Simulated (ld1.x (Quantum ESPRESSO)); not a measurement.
# W: generating and testing a PAW potential

Task: generate the file, and judge it by its errors in other configurations, its logarithmic derivatives, its ghosts and its cutoff.

The numbers are computed with ld1.x (Quantum ESPRESSO) 7.5 (PBE, scalar-relativistic, spin-unpolarised reference atom).

### Step 1. The atom and the settings

Typed settings, in words:

```json
{
 "element": "tungsten (W, Z = 74)",
 "type": "PAW",
 "frozen core": "[Kr] 4d10 4f14",
 "valence charge": "14",
 "reference configuration": "5s2 5p6 5d4 6s2 6p0",
 "partial waves": "5s (bound): rcut 1.65, rcutus 1.85 bohr; 6s (bound): rcut 1.65, rcutus 1.85 bohr; 5p (bound): rcut 1.65, rcutus 2.00 bohr; 6p (bound, empty): rcut 1.65, rcutus 2.00 bohr; 5d (bound): rcut 2.00, rcutus 2.20 bohr; 5d channel at 1.95 Ry: rcut 2.00, rcutus 2.20 bohr",
 "local potential": "all-electron potential smoothed inside 1.50 bohr (lloc = -1)",
 "core correction": "Bessel-smoothed model core, default radius (core density twice the valence density)",
 "augmentation charge": "BESSEL, radius 1.85 bohr"
}
```

The outer shells as boxes (Hund's rule for the drawing; the calculation is spin-unpolarised):

```
[Kr] core
4d [↑↓][↑↓][↑↓][↑↓][↑↓]
4f [↑↓][↑↓][↑↓][↑↓][↑↓][↑↓][↑↓]
5s [↑↓]
5p [↑↓][↑↓][↑↓]
5d [↑ ][↑ ][↑ ][↑ ][  ]
6s [↑↓]
6p [  ][  ][  ]
```

The nodes and maxima of the atom's own shells, from an earlier all-electron run, set the scale for the radii.

All-electron outer shells of the reference configuration (PBE, scalar-relativistic, ld1.x):

| shell | level (eV) | outermost node (bohr) | outermost maximum (bohr) |
| --- | --- | --- | --- |
| 4d | -238.43 | 0.22 | 0.45 |
| 5s | -79.07 | 0.53 | 0.96 |
| 5p | -43.20 | 0.57 | 1.09 |
| 4f | -33.21 | – | 0.43 |
| 6s | -5.71 | 1.28 | 2.67 |
| 5d | -4.48 | 0.63 | 1.49 |
| 6p | -1.36 | 1.54 | 3.75 |

### Step 2. The generation run

Contents of W.in:

```
 &input
   title='W', zed=74., rel=1, dft='PBE', iswitch=3,
   config='[Xe] 4f14 5d4 6s2 6p0',
   nld=3, rlderiv=2.40, eminld=-8.0, emaxld=5.0, deld=0.04
 /
 &inputp
   pseudotype=3, lpaw=.true., tm=.true., lloc=-1, rcloc=1.50,
   nlcc=.true., new_core_ps=.true.,
   which_augfun='BESSEL', rmatch_augfun=1.85,
   file_pseudopw='W.UPF', file_wfcaegen='ae.wfc', file_wfcncgen='nc.wfc', file_beta='beta', file_chi='chi', file_wfcusgen='us.wfc'
 /
6
5S  1  0   2.00   0.00  1.65  1.85  0.0
6S  2  0   2.00   0.00  1.65  1.85  0.0
5P  2  1   6.00   0.00  1.65  2.00  0.0
6P  3  1   0.00   0.00  1.65  2.00  0.0
5D  3  2   4.00   0.00  2.00  2.20  0.0
5D  3  2   0.00   1.95  2.00  2.20  0.0
 &test
   configts(1)='5s2 5p6 5d4 6s2 6p0'
 /
```

Started as:

```bash
$ ld1.x < W.in > W.out
```

Output in W.out (without the banner and most projector matrices):

```text
     Program LD1 v.7.5
     --------------------------- All-electron run ----------------------------

     W
     scalar relativistic calculation

     atomic number is 74.00
     dft =PBE   lsd =0 sic =0 latt =0  beta=0.20 tr2=1.0E-14
     Exchange-correlation= PBE
                           (   1   4   3   4   0   0   0)
     mesh =1273 r(mesh) =  99.08072 a.u. xmin = -7.00 dx = 0.01250
     1 Ry =  13.60569312 eV, c = 137.03599908

     n l     nl                  e(Ry)          e(Ha)          e(eV)
     1 0     1S 1( 2.00)     -5108.0325     -2554.0163    -69498.3227
     2 0     2S 1( 2.00)      -881.6250      -440.8125    -11995.1197
     2 1     2P 1( 6.00)      -770.9375      -385.4687    -10489.1389
     3 0     3S 1( 2.00)      -203.0444      -101.5222     -2762.5605
     3 1     3P 1( 6.00)      -170.2715       -85.1358     -2316.6624
     4 0     4S 1( 2.00)       -41.8880       -20.9440      -569.9155
     4 1     4P 1( 6.00)       -31.1402       -15.5701      -423.6836
     3 2     3D 1(10.00)      -132.6048       -66.3024     -1804.1802
     5 0     5S 1( 2.00)        -5.8117        -2.9059       -79.0726
     5 1     5P 1( 6.00)        -3.1753        -1.5876       -43.2016
     4 2     4D 1(10.00)       -17.5243        -8.7621      -238.4301
     4 3     4F 1(14.00)        -2.4407        -1.2203       -33.2069
     5 2     5D 1( 4.00)        -0.3293        -0.1646        -4.4800
     6 0     6S 1( 2.00)        -0.4199        -0.2099        -5.7127
     6 1     6P 1( 0.00)        -0.1001        -0.0500        -1.3613

     final scf error:  6.9E-15 reached in  30 iterations

     Etot =  -32285.036163 Ry,  -16142.518081 Ha, -439260.294494 eV

     Ekin =   35580.599384 Ry,   17790.299692 Ha,  484098.716355 eV
     Encl =  -79832.739882 Ry,  -39916.369941 Ha,-1086179.759998 eV
     Eh   =   12612.479938 Ry,    6306.239969 Ha,  171601.531560 eV
     Exc  =    -645.375604 Ry,    -322.687802 Ha,   -8780.782411 eV

     normalization and overlap integrals

     s(1S/1S) =  1.000000  <r> =   0.0183  <r2> =    0.0005  r(max) =   0.0115
     s(2S/2S) =  1.000000  <r> =   0.0776  <r2> =    0.0071  r(max) =   0.0653
     s(2P/2P) =  1.000000  <r> =   0.0694  <r2> =    0.0059  r(max) =   0.0541
     s(3S/3S) =  1.000000  <r> =   0.2010  <r2> =    0.0462  r(max) =   0.1842
     s(3P/3P) =  1.000000  <r> =   0.2013  <r2> =    0.0470  r(max) =   0.1842
     s(4S/4S) =  1.000000  <r> =   0.4495  <r2> =    0.2281  r(max) =   0.4204
     s(4P/4P) =  1.000000  <r> =   0.4780  <r2> =    0.2599  r(max) =   0.4419
     s(3D/3D) =  1.000000  <r> =   0.1824  <r2> =    0.0390  r(max) =   0.1490
     s(5S/5S) =  1.000000  <r> =   1.0670  <r2> =    1.2795  r(max) =   0.9593
     s(5P/5P) =  1.000000  <r> =   1.2493  <r2> =    1.7716  r(max) =   1.0870
     s(4D/4D) =  1.000000  <r> =   0.5113  <r2> =    0.3030  r(max) =   0.4531
     s(4F/4F) =  1.000000  <r> =   0.6078  <r2> =    0.4644  r(max) =   0.4310
     s(5D/5D) =  1.000000  <r> =   2.0741  <r2> =    5.2814  r(max) =   1.4858
     s(6S/6S) =  1.000000  <r> =   3.1762  <r2> =   11.5366  r(max) =   2.6736
     s(6P/6P) =  1.000000  <r> =   4.8422  <r2> =   27.6044  r(max) =   3.7469

     ------------------------ End of All-electron run ------------------------

     --------------------- Generating PAW atomic setup --------------------

      Generating local potential from pseudized AE potential:
      Matching radius rcloc =   1.5000

      Local pseudo, rcloc= 1.486 Estimated cut-off energy=    11.39 Ry

      Computing core charge for nlcc:

       r > 0.85 : true rho core
      Core charge pseudized with two Bessel functions
      Integrated core pseudo-charge :  28.97
      Wfc-us  5S rcutus= 1.861  Estimated cut-off energy=    16.34 Ry
      Wfc-us  6S rcutus= 1.861  Estimated cut-off energy=    33.17 Ry
      Wfc-us  5P rcutus= 2.006  Estimated cut-off energy=    21.34 Ry
      Wfc-us  6P rcutus= 2.006  Estimated cut-off energy=    39.49 Ry
      Wfc-us  5D rcutus= 2.217  Estimated cut-off energy=    23.42 Ry
      Wfc-us  5D rcutus= 2.217  Estimated cut-off energy=    41.10 Ry

     Required augmentation: BESSEL   radius:    1.850000
     Suggested rho cutoff for augmentation:  28.68 Ry

     Estimated PAW energy = -759.419802 Ryd

     The PAW screened D coefficients
     9.73641     7.00289     0.00000     0.00000     0.00000     0.00000
     7.00289     4.09531     0.00000     0.00000     0.00000     0.00000
     0.00000     0.00000     1.03372     1.39388     0.00000     0.00000
     0.00000     0.00000     1.39388     0.63249     0.00000     0.00000
     0.00000     0.00000     0.00000     0.00000     0.12943     0.50610
     0.00000     0.00000     0.00000     0.00000     0.50610     0.33129

     The PAW descreened D coefficients (US)
     5.64703     2.42217     0.00000     0.00000     0.00000     0.00000
     2.42217     0.82227     0.00000     0.00000     0.00000     0.00000
     0.00000     0.00000     2.89210    -0.06489     0.00000     0.00000
     0.00000     0.00000    -0.06489    -0.49091     0.00000     0.00000
     0.00000     0.00000     0.00000     0.00000     1.45305     0.22292
     0.00000     0.00000     0.00000     0.00000     0.22292    -1.57951

     ------------------- End of pseudopotential generation -------------------

     [... the all-electron block is printed once more ...]


     Computing logarithmic derivative in   2.40417
     Computing logarithmic derivative in   2.40417
     Computing the partial wave expansion
     R is outside the sphere for l=    0 j= 0.00
     R is outside the sphere for l=    0 j= 0.00
     R is outside the sphere for l=    1 j= 0.00
     R is outside the sphere for l=    1 j= 0.00
     R is outside the sphere for l=    2 j= 0.00
     R is outside the sphere for l=    2 j= 0.00

     ---------------------- Testing the pseudopotential ----------------------

     W
     scalar relativistic calculation

     atomic number is 74.00   valence charge is 14.00
     dft = SLA  PW   PBX  PBC   lsd =0 sic =0 latt =0  beta=0.20 tr2=1.0E-14
     mesh =1273 r(mesh) =  99.08072 xmin = -7.00 dx = 0.01250

     n l     nl             e AE (Ry)        e PS (Ry)    De AE-PS (Ry)
     1 0     5S   1( 2.00)       -5.81173       -5.81166       -0.00007
     2 1     5P   1( 6.00)       -3.17526       -3.17519       -0.00006
     3 2     5D   1( 4.00)       -0.32927       -0.32925       -0.00003
     2 0     6S   1( 2.00)       -0.41988       -0.41987       -0.00000
     3 1     6P   1( 0.00)       -0.10005       -0.10005       -0.00000

     eps = 1.8E-15  iter =  8

     Etot =  -32285.036163 Ry,  -16142.518081 Ha, -439260.294494 eV
     Etotps =  -759.419804 Ry,    -379.709902 Ha,  -10332.432810 eV

     Ekin =     256.266880 Ry,     128.133440 Ha,    3486.688521 eV
     Encl =    -477.771835 Ry,    -238.885918 Ha,   -6500.416971 eV
     Ehrt =     107.461046 Ry,      53.730523 Ha,    1462.082019 eV
     Ecxc =    -645.375895 Ry,    -322.687948 Ha,   -8780.786380 eV
     (Ecc =    -108.477681 Ry,     -54.238841 Ha,   -1475.914045 eV)

     ---------------------- End of pseudopotential test ----------------------
```

Wall time 5.3 s (1 thread of Intel Xeon Platinum 8488C, shared host). (Generation and the later configuration tests together.)

All-electron and pseudo partial waves u(r) = r·R(r), from the program's wave files:

```
r (bohr)    6p AE    6p PS
   0.110  -0.0551  -0.0189
   0.220  -0.0120  -0.0721
   0.330   0.1058  -0.1501
   0.440   0.0954  -0.2390
   0.550   0.0090  -0.3234
   0.660  -0.0852  -0.3892
   0.770  -0.1544  -0.4258
   0.880  -0.1908  -0.4285
   0.990  -0.1971  -0.3979
   1.100  -0.1799  -0.3400
   1.210  -0.1461  -0.2638
   1.320  -0.1017  -0.1796
   1.430  -0.0514  -0.0963
   1.540   0.0013  -0.0200
   1.650   0.0541   0.0465
   1.760   0.1052   0.1037
   1.870   0.1537   0.1537
   1.980   0.1990   0.1990
   2.090   0.2406   0.2406
   2.200   0.2785   0.2785
   2.310   0.3127   0.3127
   2.420   0.3433   0.3433
   2.530   0.3704   0.3704
   2.640   0.3941   0.3941
   2.750   0.4146   0.4146
   2.860   0.4322   0.4322
```

### Step 3. Testing the new file in other configurations

Contents of W.test.in:

```
 &input
   title='W', zed=74., rel=1, dft='PBE', iswitch=2,
   config='[Xe] 4f14 5d4 6s2 6p0'
 /
 &test
   file_pseudo='W.UPF', nconf=8,
   configts(1)='5s2 5p6 5d4 6s2 6p0',
   configts(2)='5s2 5p6 5d4 6s1 6p0',
   configts(3)='5s2 5p6 5d4 6s0 6p0',
   configts(4)='5s2 5p6 5d3 6s0 6p0',
   configts(5)='5s2 5p6 5d4.5 6s1.5 6p0',
   configts(6)='5s2 5p6 5d5 6s1 6p0',
   configts(7)='5s2 5p6 5d4 6s0 6p2',
   configts(8)='5s2 5p6 5d2 6s0 6p0'
 /
```

Started as:

```bash
$ ld1.x < W.test.in > W.test.out
```

W.test.out, the pseudopotential blocks:

```text
     ---------------------- Testing the pseudopotential ----------------------

     W
     scalar relativistic calculation

     atomic number is 74.00   valence charge is 14.00
     dft =SLA  PW   PBX  PBC   lsd =0 sic =0 latt =0  beta=0.20 tr2=1.0E-14
     mesh =1273 r(mesh) =  99.08072 xmin = -7.00 dx = 0.01250

     n l     nl             e AE (Ry)        e PS (Ry)    De AE-PS (Ry)
     1 0     5S   1( 2.00)       -5.81173       -5.81166       -0.00007
     2 1     5P   1( 6.00)       -3.17526       -3.17519       -0.00006
     3 2     5D   1( 4.00)       -0.32927       -0.32925       -0.00003
     2 0     6S   1( 2.00)       -0.41988       -0.41987       -0.00000
     3 1     6P   1( 0.00)       -0.10005       -0.10005       -0.00000

     eps = 1.8E-15  iter =  8

     Etot =  -32285.036163 Ry,  -16142.518081 Ha, -439260.294494 eV
     Etotps =  -759.419804 Ry,    -379.709902 Ha,  -10332.432810 eV

     Ekin =     256.266880 Ry,     128.133440 Ha,    3486.688521 eV
     Encl =    -477.771835 Ry,    -238.885918 Ha,   -6500.416971 eV
     Ehrt =     107.461046 Ry,      53.730523 Ha,    1462.082019 eV
     Ecxc =    -645.375895 Ry,    -322.687948 Ha,   -8780.786380 eV
     (Ecc =    -108.477681 Ry,     -54.238841 Ha,   -1475.914045 eV)

     ---------------------- End of pseudopotential test ----------------------

     ---------------------- Testing the pseudopotential ----------------------

     W
     [...]
     n l     nl             e AE (Ry)        e PS (Ry)    De AE-PS (Ry)
     1 0     5S   1( 2.00)       -6.36222       -6.36264        0.00041
     2 1     5P   1( 6.00)       -3.72754       -3.72858        0.00104
     3 2     5D   1( 4.00)       -0.86192       -0.86230        0.00038
     2 0     6S   1( 1.00)       -0.89530       -0.89472       -0.00057
     3 1     6P   1( 0.00)       -0.50053       -0.50053        0.00001

     eps = 3.7E-15  iter = 14

     Etot =  -32284.383265 Ry,  -16142.191633 Ha, -439251.411371 eV
     Etotps =  -758.766951 Ry,    -379.383476 Ha,  -10323.550290 eV
     dEtot_ae =       0.652898 Ry
     dEtot_ps =       0.652853 Ry,   Delta E=       0.000044 Ry

     [...]
     ---------------------- End of pseudopotential test ----------------------

     ---------------------- Testing the pseudopotential ----------------------

     W
     [...]
     n l     nl             e AE (Ry)        e PS (Ry)    De AE-PS (Ry)
     1 0     5S   1( 2.00)       -6.99354       -6.99619        0.00265
     2 1     5P   1( 6.00)       -4.35840       -4.36108        0.00268
     3 2     5D   1( 4.00)       -1.46122       -1.46208        0.00085
     2 0     6S   1( 0.00)       -1.41739       -1.41751        0.00011
     3 1     6P   1( 0.00)       -0.95514       -0.95498       -0.00015

     eps = 3.3E-15  iter = 12

     Etot =  -32283.230847 Ry,  -16141.615423 Ha, -439235.731921 eV
     Etotps =  -757.614687 Ry,    -378.807343 Ha,  -10307.872934 eV
     dEtot_ae =       1.805316 Ry
     dEtot_ps =       1.805118 Ry,   Delta E=       0.000198 Ry

     [...]
     ---------------------- End of pseudopotential test ----------------------

     ---------------------- Testing the pseudopotential ----------------------

     W
     [...]
     n l     nl             e AE (Ry)        e PS (Ry)    De AE-PS (Ry)
     1 0     5S   1( 2.00)       -7.93503       -7.94046        0.00543  !
     2 1     5P   1( 6.00)       -5.27905       -5.28345        0.00440
     3 2     5D   1( 3.00)       -2.28639       -2.28846        0.00207
     2 0     6S   1( 0.00)       -2.08186       -2.08353        0.00167
     3 1     6P   1( 0.00)       -1.53018       -1.53113        0.00096

     eps = 9.7E-16  iter = 11

     Etot =  -32281.365306 Ry,  -16140.682653 Ha, -439210.349951 eV
     Etotps =  -755.747486 Ry,    -377.873743 Ha,  -10282.468379 eV
     dEtot_ae =       3.670856 Ry
     dEtot_ps =       3.672318 Ry,   Delta E=      -0.001462 Ry

     [...]
     ---------------------- End of pseudopotential test ----------------------

     ---------------------- Testing the pseudopotential ----------------------

     W
     [...]
     n l     nl             e AE (Ry)        e PS (Ry)    De AE-PS (Ry)
     1 0     5S   1( 2.00)       -5.73699       -5.73710        0.00011
     2 1     5P   1( 6.00)       -3.10594       -3.10668        0.00074
     3 2     5D   1( 4.50)       -0.28400       -0.28427        0.00027
     2 0     6S   1( 1.50)       -0.39787       -0.39746       -0.00041
     3 1     6P   1( 0.00)       -0.09129       -0.09133        0.00004

     eps = 7.6E-16  iter = 21

     Etot =  -32284.985079 Ry,  -16142.492540 Ha, -439259.599470 eV
     Etotps =  -759.368757 Ry,    -379.684378 Ha,  -10331.738272 eV
     dEtot_ae =       0.051083 Ry
     dEtot_ps =       0.051048 Ry,   Delta E=       0.000036 Ry

     [...]
     ---------------------- End of pseudopotential test ----------------------

     ---------------------- Testing the pseudopotential ----------------------

     W
     [...]
     n l     nl             e AE (Ry)        e PS (Ry)    De AE-PS (Ry)
     1 0     5S   1( 2.00)       -5.66960       -5.66990        0.00030
     2 1     5P   1( 6.00)       -3.04333       -3.04456        0.00123
     3 2     5D   1( 5.00)       -0.24382       -0.24411        0.00030
     2 0     6S   1( 1.00)       -0.37816       -0.37749       -0.00068
     3 1     6P   1( 0.00)       -0.08390       -0.08389       -0.00001

     eps = 2.1E-15  iter = 24

     Etot =  -32284.923063 Ry,  -16142.461532 Ha, -439258.755698 eV
     Etotps =  -759.307015 Ry,    -379.653508 Ha,  -10330.898239 eV
     dEtot_ae =       0.113099 Ry
     dEtot_ps =       0.112789 Ry,   Delta E=       0.000311 Ry

     [...]
     ---------------------- End of pseudopotential test ----------------------

     ---------------------- Testing the pseudopotential ----------------------

     W
     [...]
     n l     nl             e AE (Ry)        e PS (Ry)    De AE-PS (Ry)
     1 0     5S   1( 2.00)       -6.03685       -6.03697        0.00012
     2 1     5P   1( 6.00)       -3.40047       -3.40131        0.00084
     3 2     5D   1( 4.00)       -0.52503       -0.52535        0.00033
     2 0     6S   1( 0.00)       -0.56044       -0.56043       -0.00001
     3 1     6P   1( 2.00)       -0.20156       -0.20159        0.00002

     eps = 5.6E-15  iter = 12

     Etot =  -32284.355605 Ry,  -16142.177802 Ha, -439251.035032 eV
     Etotps =  -758.739857 Ry,    -379.369929 Ha,  -10323.181660 eV
     dEtot_ae =       0.680558 Ry
     dEtot_ps =       0.679947 Ry,   Delta E=       0.000611 Ry

     [...]
     ---------------------- End of pseudopotential test ----------------------

     ---------------------- Testing the pseudopotential ----------------------

     W
     [...]
     n l     nl             e AE (Ry)        e PS (Ry)    De AE-PS (Ry)
     1 0     5S   1( 2.00)       -8.97695       -8.98731        0.01036  !
     2 1     5P   1( 6.00)       -6.29280       -6.30081        0.00801  !
     3 2     5D   1( 2.00)       -3.19760       -3.20224        0.00464
     2 0     6S   1( 0.00)       -2.80919       -2.81341        0.00423
     3 1     6P   1( 0.00)       -2.17107       -2.17507        0.00400

     eps = 4.0E-16  iter = 10

     Etot =  -32278.630320 Ry,  -16139.315160 Ha, -439173.138560 eV
     Etotps =  -753.008719 Ry,    -376.504359 Ha,  -10245.205549 eV
     dEtot_ae =       6.405843 Ry
     dEtot_ps =       6.411085 Ry,   Delta E=      -0.005242 Ry

     [...]
     ---------------------- End of pseudopotential test ----------------------
```

Excitation and ionisation energies from 5s2 5p6 5d4 6s2 6p0, with the error of the potential.

| valence configuration | charge | ΔE all-electron (eV) | error AE − PS (meV) |
| --- | --- | --- | --- |
| 5s2 5p6 5d4 6s1 6p0 | +1 | 8.883 | +0.6 |
| 5s2 5p6 5d4 6s0 6p0 | +2 | 24.563 | +2.7 |
| 5s2 5p6 5d3 6s0 6p0 | +3 | 49.945 | -20 |
| 5s2 5p6 5d4.5 6s1.5 6p0 | 0 | 0.695 | +0.5 |
| 5s2 5p6 5d5 6s1 6p0 | 0 | 1.539 | +4.2 |
| 5s2 5p6 5d4 6s0 6p2 | 0 | 9.259 | +8.3 |
| 5s2 5p6 5d2 6s0 6p0 | +4 | 87.156 | -71 |

### Step 4. Logarithmic derivatives

Taken from the files of the generation run. The phase is arctan(r·u′/u) with u = r·R, unwrapped, with energies in Ry. A pole is an energy at which the radial function vanishes at the test radius. The pseudo phase is shifted by a multiple of π to meet the all-electron one at the reference energy. Levels narrower than the energy grid can be missing from the poles. Left out: p, d, where the overlap operator is not positive , so their phases aren't trusted. The last column is the largest difference on the grid between −1 and +1 Ry.

```tsv
channel	radius (bohr)	reference (Ry)	poles AE	poles PS	window around the reference with phases within 0.05 rad (Ry)	largest difference near zero (rad)
s	2.40	-0.42	-5.76, 3.41	-5.76, 3.43	the whole range	0.000
```

Phases (rad) along the scan:

```
E (Ry)    s AE    s PS
 -8.00   1.404   1.404
 -7.52   1.395   1.395
 -7.04   1.384   1.384
 -6.56   1.365   1.365
 -6.08   1.294   1.294
 -5.60  -1.689  -1.689
 -5.12  -1.750  -1.750
 -4.64  -1.774  -1.773
 -4.16  -1.794  -1.794
 -3.68  -1.816  -1.816
 -3.20  -1.843  -1.843
 -2.72  -1.877  -1.877
 -2.24  -1.925  -1.925
 -1.76  -1.994  -1.994
 -1.28  -2.110  -2.110
 -0.80  -2.330  -2.330
 -0.32  -2.821  -2.821
  0.16  -3.633  -3.633
  0.64  -4.160  -4.160
  1.12  -4.397  -4.397
  1.60  -4.521  -4.520
  2.08  -4.596  -4.595
  2.56  -4.648  -4.647
  3.04  -4.687  -4.686
  3.52  -4.719  -4.718
  4.00  -4.747  -4.746
  4.48  -4.774  -4.772
  4.96  -4.800  -4.798
```

### Step 5. Cutoff and ghost test in a Bessel basis

A separate test, outside the generator: the pseudo-atom's Hamiltonian at the reference potential is diagonalised in spherical Bessel functions j_l(qr) that vanish at 20 bohr, with q² up to the cutoff.

No cutoffs are read. The overlap operator is not positive in p, d (lowest eigenvalue -0.290), so the test is not defined there. The ghost test is not conclusive.

### Step 6. Summary of results

| quantity | value |
| --- | --- |
| cutoffs | not determined |
| bound ghosts | not determined |
| largest test error (AE − PS) | -71 meV, for 5s2 5p6 5d2 6s0 6p0 |
| largest phase difference near zero energy, channels read | 0.000 rad |
| lowest eigenvalue of the overlap (Bessel basis) | -0.290 (d) |

What this shows: The overlap operator is not positive definite in p, d, so a plane-wave run would break down once the basis is large enough. The worst unpolarised test, 5s2 5p6 5d2 6s0 6p0, is off by 71 meV on 87.2 eV; by total energies transferability rates as fair. That test lies far up in energy; among those under 40 eV, nearer to bonding, the largest error is 8.3 meV. No cutoffs are read. Ghosts could not be judged. Near zero energy the phases of the channels with partial waves that could be evaluated agree within 0.001 rad. 
